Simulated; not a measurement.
# ZnO: the cost of one run

Computed with an electronic-structure code (DFT PBE+D3(BJ), scalar-relativistic, plane waves, PAW, unless a step's input says otherwise).

1 further run of the same task is left out (it didn't finish).

## (1) The structure to begin with

Symmetry: P-6m2, No. 187, hexagonal system. The conventional cell has a = 3.272 Å, b = 3.272 Å, c = 17.500 Å, α = 90.00°, β = 90.00°, γ = 120.00°. Zn (site symmetry 3m) has 3 O at 1.89 Å as nearest neighbours. O (site symmetry 3m) has 3 Zn at 1.89 Å as nearest neighbours.

As a file:

```cif
data_structure
_symmetry_space_group_name_H-M 'P 1'
_symmetry_Int_Tables_number 1
_cell_length_a 3.2719
_cell_length_b 3.2719
_cell_length_c 17.5000
_cell_angle_alpha 90.000
_cell_angle_beta 90.000
_cell_angle_gamma 120.000
_cell_volume 162.24
loop_
_atom_site_label
_atom_site_type_symbol
_atom_site_fract_x
_atom_site_fract_y
_atom_site_fract_z
_atom_site_occupancy
Zn1 Zn 0.33333 0.66667 0.25714 1
O1 O 0.66666 0.33333 0.25714 1
Zn2 Zn 0.33333 0.66667 0.47429 1
O2 O 0.66666 0.33333 0.47429 1
```

This is the geometry at the first point of the grid.

## (4) Plan of the scan

Atoms count from 1 in the order of the input.

The upper layer of a bilayer is slid over the lower one; relaxed at each slide: nothing; the origin of the map has Zn3 above Zn1; the distance between the facing planes is held at 3.80 Å.

- slide of the upper layer along the first cell vector, from Zn3 above Zn1: 6 values from 0.000 to 0.833, periodic
- slide of the upper layer along the second cell vector, from Zn3 above Zn1: 6 values from 0.000 to 0.833, periodic

Nothing else is relaxed. Points are written as (first, second).

The two vectors of the plane (Å): (3.272, 0.000, 0.000); (-1.636, 2.833, 0.000).

(The set-up runs are not shown.)

## (5) Point (0/6, 0/6) of the map's two axes

Input file input.yaml:

```yaml
crystal:
  lattice:
    - [3.2718507653, 0.0, 0.0]
    - [-1.6359253827, 2.8335058801, 0.0]
    - [0.0, 0.0, 17.5]
  atoms:
    - { symbol: Zn, position: [0.3333333333, 0.6666666667, 0.2571428571] }
    - { symbol: O, position: [0.6666666667, 0.3333333333, 0.2571428571] }
    - { symbol: Zn, position: [0.3333333333, 0.6666666667, 0.4742857143] }
    - { symbol: O, position: [0.6666666667, 0.3333333333, 0.4742857143] }
basis:
  ecutwfc: 420
kpoints:
  mp_grid: { grid: [9, 9, 1] }
hamiltonian:
  xc: pbe
  pseudopotentials: { kind: paw, paw: { folder: soft_1 } }
  dispersion: d3bj
scf:
  occupations: { method: gaussian, width: 0.05 }
output:
  forces: true
  eigenvalues: true
efield:
  axis: 3
  dipole_correction: true
  ramp_width: 0.04
```

The run is started by

```sh
dft run input.yaml --threads 1 --pin off --max-ram 3072MiB --backend cpu --events-out ev --progress --plain --runs-dir out
```

**Question.** How long does this run take on 1 thread of Intel Xeon 6975P-C (Granite Rapids), shared host, and how much memory does it need?

About 2.6 s, with a peak of 0.38 GiB.
